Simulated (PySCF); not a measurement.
# C4H9FGe: runs on many settings, part 2 of 2

PySCF 2.14.0. Atoms count from 0. Earlier steps stand in the parts before.

**4. Nuclear shieldings: LDA/6-31G**

The job: settings as JSON, then the geometry in Å.

```
{"job": {"kind": "nmr", "xc": "LDA", "basis": "6-31G", "pop": false, "scf": {"aux": "def2-qzvpp-jkfit", "guess": "sap"}}, "charge": 0, "multiplicity": 1}
C     -1.515291     0.321253    -0.645888
C     -0.608277     0.073504     0.549090
C      0.559864     1.081015     0.571508
Ge     1.725519    -0.217568    -0.391467
C      0.179956    -1.240062     0.372746
F     -0.463910    -2.197024    -0.376720
H     -2.012727     1.284180    -0.550653
H     -0.927447     0.316461    -1.564684
H     -2.271775    -0.456881    -0.718481
H     -1.206269     0.086197     1.465399
H      0.913995     1.255191     1.587632
H      0.312906     2.042592     0.128558
H      1.784949    -0.128473    -1.892962
H      3.122893    -0.503715     0.106588
H      0.401199    -1.708678     1.337422
```

With the program's defaults for keys left out, this is: GIAO LDA/6-31G NMR shielding, non-relativistic, gas phase.

Output:

```text
final grid: 117824 points
cycle   1  E = -2294.6613566862  dE =  2.773e+01  |g| = 6.139e+00  |ddm| = 2.661e+01
cycle   2  E = -2170.4100501354  dE =  1.243e+02  |g| = 1.246e+01  |ddm| = 5.377e+01
cycle   3  E = -2314.3550817963  dE = -1.439e+02  |g| = 6.902e+00  |ddm| = 4.681e+01
cycle   4  E = -2326.9937224463  dE = -1.264e+01  |g| = 2.883e+00  |ddm| = 8.240e+00
cycle   5  E = -2325.1562492739  dE =  1.837e+00  |g| = 3.347e+00  |ddm| = 7.340e+00
cycle   6  E = -2328.4169376854  dE = -3.261e+00  |g| = 1.476e+00  |ddm| = 5.431e+00
cycle   7  E = -2328.8605708092  dE = -4.436e-01  |g| = 5.705e-01  |ddm| = 1.788e+00
cycle   8  E = -2328.8361148535  dE =  2.446e-02  |g| = 6.956e-01  |ddm| = 5.392e-01
cycle   9  E = -2328.9265154032  dE = -9.040e-02  |g| = 3.446e-01  |ddm| = 5.435e-01
cycle  10  E = -2328.9522718398  dE = -2.576e-02  |g| = 1.692e-01  |ddm| = 6.196e-01
cycle  11  E = -2328.9580770466  dE = -5.805e-03  |g| = 4.934e-02  |ddm| = 2.111e-01
cycle  12  E = -2328.9586670661  dE = -5.900e-04  |g| = 5.619e-03  |ddm| = 6.818e-02
cycle  13  E = -2328.9586762894  dE = -9.223e-06  |g| = 2.938e-03  |ddm| = 1.272e-02
cycle  14  E = -2328.9586783813  dE = -2.092e-06  |g| = 4.788e-04  |ddm| = 3.540e-03
cycle  15  E = -2328.9586784499  dE = -6.862e-08  |g| = 3.015e-04  |ddm| = 1.212e-03
cycle  16  E = -2328.9586784747  dE = -2.480e-08  |g| = 2.313e-05  |ddm| = 4.132e-04
cycle  17  E = -2328.9586784748  dE = -1.055e-10  |g| = 1.600e-05  |ddm| = 5.533e-05
converged SCF energy = -2328.9586784748

GIAO shielding tensors (ppm)
atom      isotropic    diamagn.    paramagn.     s11        s22        s33       span
  0 C      179.012     247.087     -68.075    166.528    178.030    192.479     25.951
  1 C      155.496     245.305     -89.808    132.237    159.721    174.531     42.294
  2 C      180.849     247.170     -66.321    162.555    174.407    205.584     43.028
  3 Ge    1668.712    2749.478   -1080.766   1548.321   1640.083   1817.733    269.412
  4 C      101.469     243.281    -141.812     61.181     90.424    152.803     91.621
  5 F      378.705     469.830     -91.126    281.282    412.820    442.012    160.730
  6 H       31.384      29.920       1.464     27.375     28.775     38.002     10.626
  7 H       30.977      29.934       1.043     26.336     31.510     35.085      8.750
  8 H       30.707      29.604       1.104     25.224     28.665     38.232     13.008
  9 H       29.292      30.563      -1.271     25.226     26.719     35.930     10.704
 10 H       30.883      29.933       0.949     26.588     27.715     38.345     11.757
 11 H       31.311      29.798       1.512     26.898     28.551     38.482     11.584
 12 H       27.070      29.148      -2.079     20.938     22.874     37.396     16.458
 13 H       27.261      28.745      -1.484     21.109     21.972     38.702     17.593
 14 H       26.604      29.280      -2.676     23.053     27.343     29.418      6.365
```

Wall time 14 s (1 thread of Intel Xeon 6975P-C, shared host).

The references, computed at this level on geometries of the same kind, shield at (ppm): ¹H TMS 32.51, ¹³C TMS 198.3, ¹⁹F CFCl3 132.3. Their shielding less the atom's gives the shift. The references are single molecules in the gas phase, so shifts against H2O, NH3, PH3, H3PO4 or CFCl3 are not on the usual liquid scales and can be off by tens of ppm. Atoms listed in one row are averaged.

```csv
atoms,environment,σ (ppm),δ (ppm)
C4,sp3 CH bonded to F and Ge,101.5,96.9
C1,sp3 CH in a ring,155.5,42.8
C0,methyl carbon,179.0,19.3
C2,sp3 CH2 bonded to Ge,180.8,17.5
H14,hydrogen on an sp3 CH bonded to F and Ge,26.60,5.91
H12,"hydrogen on a germanium bonded to 2 C, in a 4-membered ring",27.07,5.44
H13,"hydrogen on a germanium bonded to 2 C, in a 4-membered ring",27.26,5.25
H9,hydrogen on an sp3 CH in a ring,29.29,3.22
H10,hydrogen on an sp3 CH2 bonded to Ge,30.88,1.63
"H6, H7, H8",hydrogen on a methyl carbon,31.02,1.49
H11,hydrogen on an sp3 CH2 bonded to Ge,31.31,1.20
Ge3,"germanium bonded to 2 C, 2 H, in a 4-membered ring",1669,–
F5,fluorine on an sp3 carbon,378.7,-246.4
```

Ring of atoms C1, C2, Ge3, C4: NICS(0) -3.7, NICS(1) -1.9, NICS(1)zz 2.5 ppm (means of both faces; NICS(1) differs between them: -3.0 and -0.9). The ring holds saturated atoms, so no π current runs round it: these values come from its σ bonds, any local π bonds and neighbouring rings, and say nothing of aromaticity.

Orbitals, density, ELF and potential are computed afterwards from the orbital file.

Frontier orbitals at LDA/6-31G, with the share of their density that lies nearest to each atom:

```csv
orbital,energy (eV),lies on
HOMO,-6.11,F5 28 %; C4 25 %; Ge3 17 %
LUMO,-0.55,"Ge3 23 %; H12, H13 about 17 % each; C2, C4 about 11 % each"
```

ELF in a plane through or near 6 of the atoms.

Ten even steps from ' ' (0.00) to '@' (1.00):
```
                                                        
                                                        
                                                        
                        ::++++::                        
                      ..**@@@@%%..                      
                      ::%%@@@@@@..  ..--::              
                  ::--==##@@@@**  ..##@@%%**            
        --++======++**####**==    **@@@@@@@@--          
      ::%%@@@@##--....++##++....==##@@@@@@%%::          
      ##@@@@@@@@::****::::....==++--==##==::            
      %%@@@@@@@@::####::::  ..==++====##++::            
      ==@@@@@@%%::....--**--    ==##@@@@@@%%::          
        ==##**++====++**++::..    ++@@@@@@@@--          
                ..::::  ..++####::  ==@@%%++            
                        ++%%%%%%++    ::..              
                        ++####++::                      
                        ::----::                        
                                                        
                                                        
                                                        
```
The map spans 11.5 Å across and 9.7 Å up, centred on the molecule. Atoms in the plane (x, y in Å): C0 (1.6, 0.0), Ge3 (-1.7, 0.0), H6 (2.2, 0.9), H8 (2.2, -0.9), H11 (0.0, 2.1), H13 (-3.2, -0.1).

On the surface of density 0.002 e/bohr³ the electrostatic potential runs from -1.20 V near F5 to 0.82 V near H14.

**5. TDDFT and polarisability: OPBE/def2-SVPD**

Same as in step 4 but for these lines:

```diff
@@ -1,2 +1,2 @@
-{"job": {"kind": "nmr", "xc": "LDA", "basis": "6-31G", "pop": false, "scf": {"aux": "def2-qzvpp-jkfit", "guess": "sap"}}, "charge": 0, "multiplicity": 1}
+{"job": {"kind": "uv", "xc": "OPBE", "basis": "def2-SVPD", "nstates": 6, "ntriplets": 2, "tda": true, "scf": {"level_shift": 0.1}}, "charge": 0, "multiplicity": 1}
 C     -1.515291     0.321253    -0.645888
```

Level: TDA OPBE/def2-SVPD, vertical, gas phase, core orbitals frozen in the response.

Output:

```text
final grid: 117824 points
cycle   1  E = -2334.6323423207  dE = -2.344e-01  |g| = 5.789e-01  |ddm| = 5.546e+00
cycle   2  E = -2334.5734890999  dE =  5.885e-02  |g| = 8.404e-01  |ddm| = 1.654e+00
cycle   3  E = -2334.6970899526  dE = -1.236e-01  |g| = 1.103e-01  |ddm| = 8.051e-01
cycle   4  E = -2334.7004094034  dE = -3.319e-03  |g| = 3.563e-02  |ddm| = 2.096e-01
cycle   5  E = -2334.7006774970  dE = -2.681e-04  |g| = 7.893e-03  |ddm| = 6.494e-02
cycle   6  E = -2334.7006918479  dE = -1.435e-05  |g| = 2.917e-03  |ddm| = 1.995e-02
cycle   7  E = -2334.7006935462  dE = -1.698e-06  |g| = 5.483e-04  |ddm| = 5.474e-03
cycle   8  E = -2334.7006936231  dE = -7.692e-08  |g| = 1.630e-04  |ddm| = 1.522e-03
cycle   9  E = -2334.7006936291  dE = -5.962e-09  |g| = 4.491e-05  |ddm| = 5.092e-04
cycle  10  E = -2334.7006936295  dE = -3.647e-10  |g| = 1.633e-05  |ddm| = 1.313e-04
level shift removed, Fock matrix diagonalised once more
converged SCF energy = -2334.7006936295

Static polarisability (au): isotropic 78.157, principal 70.776 73.028 90.666

Singlet excitations
state   eV       nm        f      main configurations
  1   6.0238    205.8   0.02877   H->L 0.84
  2   6.2524    198.3   0.02096   H->L+1 0.96
  3   6.5627    188.9   0.03380   H-1->L 0.54, H->L+2 0.31
  4   6.5956    188.0   0.02269   H->L+2 0.65, H-1->L 0.32
  5   6.8671    180.5   0.01518   H-1->L+1 0.98
  6   7.0760    175.2   0.05216   H->L+3 0.73, H->L+4 0.15

Triplet excitations (Tamm-Dancoff, eV): 5.3500 6.0626
```

It took 31 s on 1 thread of Intel Xeon 6975P-C, shared host; peak memory 0.68 GiB.

The orbitals next to the gap, with their largest atomic shares:

```csv
orbital,eV,atoms
HOMO−3,-8.01,"Ge3 18 %, C2 16 %, C0 12 %"
HOMO−2,-7.56,"F5 20 %, C1 18 %, C2 14 %"
HOMO−1,-6.88,"C2 26 %, Ge3 18 %, C1 14 %"
HOMO,-6.27,"C4 27 %, F5 24 %, Ge3 20 %"
LUMO,-0.53,"Ge3 37 %, C4 12 %, C2 12 %"
LUMO+1,-0.09,"Ge3 25 %, H13 10 %, C1 8 %"
LUMO+2,0.15,"Ge3 31 %, H12 22 %, C2 8 %"
```

With each of the 6 states as a Gaussian band of 0.4 eV half-width at 1/e, the curve within the window shown has maxima at 185 nm (ε 3,800) L/(mol cm). Beyond the last state computed it falls off for lack of states. The curve at chosen wavelengths:

(nm, ε (L/mol/cm)): (168, 1368), (170, 1888), (173, 2642), (175, 3052), (178, 3472), (180, 3636), (182, 3730), (185, 3773), (187, 3747), (190, 3631), (192, 3507), (194, 3354), (197, 3085), (199, 2887), (202, 2567), (204, 2337), (206, 2095), (209, 1717), (211, 1465), (214, 1105), (216, 889), (218, 698), (221, 465), (223, 344), (226, 211), (228, 148)

Leading natural transition orbitals of singlet state 6: the hole lies on C4 27 %; F5 23 %; Ge3 17 %; the particle on H13 20 %; H10, H14 about 13 % each; F5 10 %.

Leading natural transition orbitals of singlet state 1: the hole lies on C4 26 %; F5 22 %; Ge3 16 %; the particle on H12, H13 about 19 % each; Ge3 17 %; C2 9 %.

Ground-state properties from the same run:

```csv
property,computed
dipole moment (D),1.67
polarisability (Å³),11.58
HOMO–LUMO gap (eV),5.74
−ε(HOMO) (eV),6.27
```

**6. Nuclear shieldings: PBE0/pcSseg-1 in dichloromethane**

Same as in step 5 but for these lines:

```diff
@@ -1,2 +1,2 @@
-{"job": {"kind": "uv", "xc": "OPBE", "basis": "def2-SVPD", "nstates": 6, "ntriplets": 2, "tda": true, "scf": {"level_shift": 0.1}}, "charge": 0, "multiplicity": 1}
+{"job": {"kind": "nmr", "xc": "PBE0", "basis": "pcSseg-1", "solvent": "dichloromethane", "pop": true, "scf": {"conv": 1e-11}}, "charge": 0, "multiplicity": 1}
 C     -1.515291     0.321253    -0.645888
```

With the program's defaults for keys left out, this is: GIAO PBE0/pcSseg-1 NMR shielding, non-relativistic, IEF-PCM dichloromethane.

Output:

```text
final grid: 117824 points
cycle   1  E = -2333.7682631723  dE = -9.517e-02  |g| = 9.670e-01  |ddm| = 3.468e+00
cycle   2  E = -2333.7203752826  dE =  4.789e-02  |g| = 1.064e+00  |ddm| = 1.101e+00
cycle   3  E = -2333.8547995335  dE = -1.344e-01  |g| = 1.061e-01  |ddm| = 7.123e-01
cycle   4  E = -2333.8563850420  dE = -1.586e-03  |g| = 4.228e-02  |ddm| = 8.690e-02
cycle   5  E = -2333.8566139704  dE = -2.289e-04  |g| = 5.953e-03  |ddm| = 2.740e-02
cycle   6  E = -2333.8566197282  dE = -5.758e-06  |g| = 2.281e-03  |ddm| = 6.584e-03
cycle   7  E = -2333.8566209776  dE = -1.249e-06  |g| = 5.056e-04  |ddm| = 2.301e-03
cycle   8  E = -2333.8566210405  dE = -6.288e-08  |g| = 7.899e-05  |ddm| = 5.306e-04
cycle   9  E = -2333.8566210418  dE = -1.333e-09  |g| = 3.410e-05  |ddm| = 1.164e-04
cycle  10  E = -2333.8566210421  dE = -2.738e-10  |g| = 6.821e-06  |ddm| = 3.634e-05
cycle  11  E = -2333.8566210421  dE = -1.455e-11  |g| = 9.768e-07  |ddm| = 8.813e-06
cycle  12  E = -2333.8566210421  dE =  1.228e-11  |g| = 5.932e-07  |ddm| = 1.589e-06
cycle  13  E = -2333.8566210421  dE = -7.276e-12  |g| = 1.253e-07  |ddm| = 5.792e-07
converged SCF energy = -2333.8566210421

GIAO shielding tensors (ppm)
atom      isotropic    diamagn.    paramagn.     s11        s22        s33       span
  0 C      168.074     247.625     -79.551    156.342    167.076    180.802     24.460
  1 C      144.387     249.642    -105.256    122.055    147.930    163.175     41.120
  2 C      171.598     250.037     -78.439    151.880    165.389    197.525     45.645
  3 Ge    1437.570    2756.307   -1318.737   1336.129   1397.891   1578.692    242.563
  4 C       89.522     244.835    -155.314     47.775     76.224    144.566     96.792
  5 F      402.382     474.396     -72.013    316.658    429.048    461.442    144.784
  6 H       30.449      29.724       0.725     26.294     27.714     37.337     11.043
  7 H       30.411      30.559      -0.148     26.056     30.731     34.446      8.390
  8 H       30.163      29.852       0.311     25.030     28.105     37.355     12.325
  9 H       28.698      31.651      -2.953     24.810     26.311     34.973     10.162
 10 H       30.055      30.398      -0.343     25.987     26.796     37.382     11.395
 11 H       30.585      30.637      -0.053     26.223     27.771     37.759     11.536
 12 H       26.707      28.930      -2.223     20.443     22.748     36.930     16.487
 13 H       26.834      28.565      -1.731     20.912     21.150     38.441     17.530
 14 H       25.898      30.101      -4.203     22.660     27.410     27.624      4.964
```

It took 20 s on 1 thread of Intel Xeon 6975P-C, shared host; peak memory 0.94 GiB.

In short: δ C4 98.2, C1 43.3, C0 19.7, C2 16.1, H14 5.80, H12 4.99 ppm.

**7. Run by run: spin-spin couplings**

Couplings (Hz), each a mean over the pairs like the one named, with basis size and wall time:

```csv
run,C4–F5,C4–H14,C2–H11,C1–H9,C2–H10,C0–H6,C0–C1,functions,time
X3LYP/def2-SVPD,-389.9,198.4,183.5,177.2,173.5,164.4,80.4,213,42 s
PBE0/aug-cc-pVDZ in water,-212.6,160.7,152.5,142.6,142.7,141.8,75.0,232,36 s
```

**8. Side by side: NMR shifts**

Shifts (ppm) of some atoms, chosen among heavy atoms and hydrogens apart, with basis size and wall time:

```csv
run,C4,C1,C0,C2,H12,H13,F5,functions,time
LDA/6-31G,96.9,42.8,19.3,17.5,5.44,5.25,-246.4,90,14 s
PBE0/pcSseg-1 in dichloromethane,98.2,43.3,19.7,16.1,4.99,4.86,-228.2,171,20 s
```

**9. Summary of results**

What follows sums up all 2 parts.

```
                                                                  quantity                                         value
                           largest coupling of the table (X3LYP/def2-SVPD)                      ¹J(C,F) C4–F5, -389.9 Hz
                                        ¹³C shifts against TMS (LDA/6-31G)                    96.9, 42.8, 19.3, 17.5 ppm
        ¹H shifts against TMS (LDA/6-31G, means over atoms taken as alike)  5.91, 5.44, 5.25, 3.22, 1.63, 1.49, 1.20 ppm
                                      ¹⁹F shifts against CFCl3 (LDA/6-31G)                                    -246.4 ppm
                                              shieldings of Ge (LDA/6-31G)                                Ge3 1668.7 ppm
potential on the surface of density 0.002 e/bohr³, 1st and 99th percentile                            -1.20 V and 0.82 V
                                           lowest singlet (OPBE/def2-SVPD)                   6.02 eV (206 nm), f = 0.029
                                  brightest single state of those computed                   state 6, 7.08 eV, f = 0.052
                                                            lowest triplet                                       5.35 eV
                                   range of J(C4,F5), mean over like pairs                           -389.9 to -212.6 Hz
                                                  range of the shift of F5                          -246.4 to -228.2 ppm
```

**Reading.** Single values in the summary come from the first sound run of each kind (X3LYP/def2-SVPD; LDA/6-31G; OPBE/def2-SVPD), which need not be the best level. In the run at X3LYP/def2-SVPD, the largest coupling of the table is C4–F5, -389.9 Hz, of which the Fermi-contact term gives -422.9 Hz. Couplings across rotatable bonds belong to this one conformer; where others are populated, the observed values are averages. The first singlet state (HOMO→LUMO 0.84) lies at 6.02 eV and is weak; of the 6 states computed, the strongest absorption comes from state 6 at 7.08 eV (the last computed, so partners may be missing). The lowest triplet lies 0.67 eV below the lowest singlet. At OPBE/def2-SVPD, states above −ε(HOMO) (6.27 eV) lie where TDDFT describes them poorly and they hang on the basis; the brightest is among them. The coupling C4–F5, as a mean over pairs of its kind, runs from -389.9 Hz (X3LYP/def2-SVPD) to -212.6 Hz (PBE0/aug-cc-pVDZ in water). Each shift counts from a reference computed in the same medium, and that reference moves with the solvent too, so shifts and shieldings show the solvent's effect differently. Spin-orbit coupling is left out, which matters for shieldings and couplings at and beside the heavy atoms. Couplings from bases without tight functions are rough.
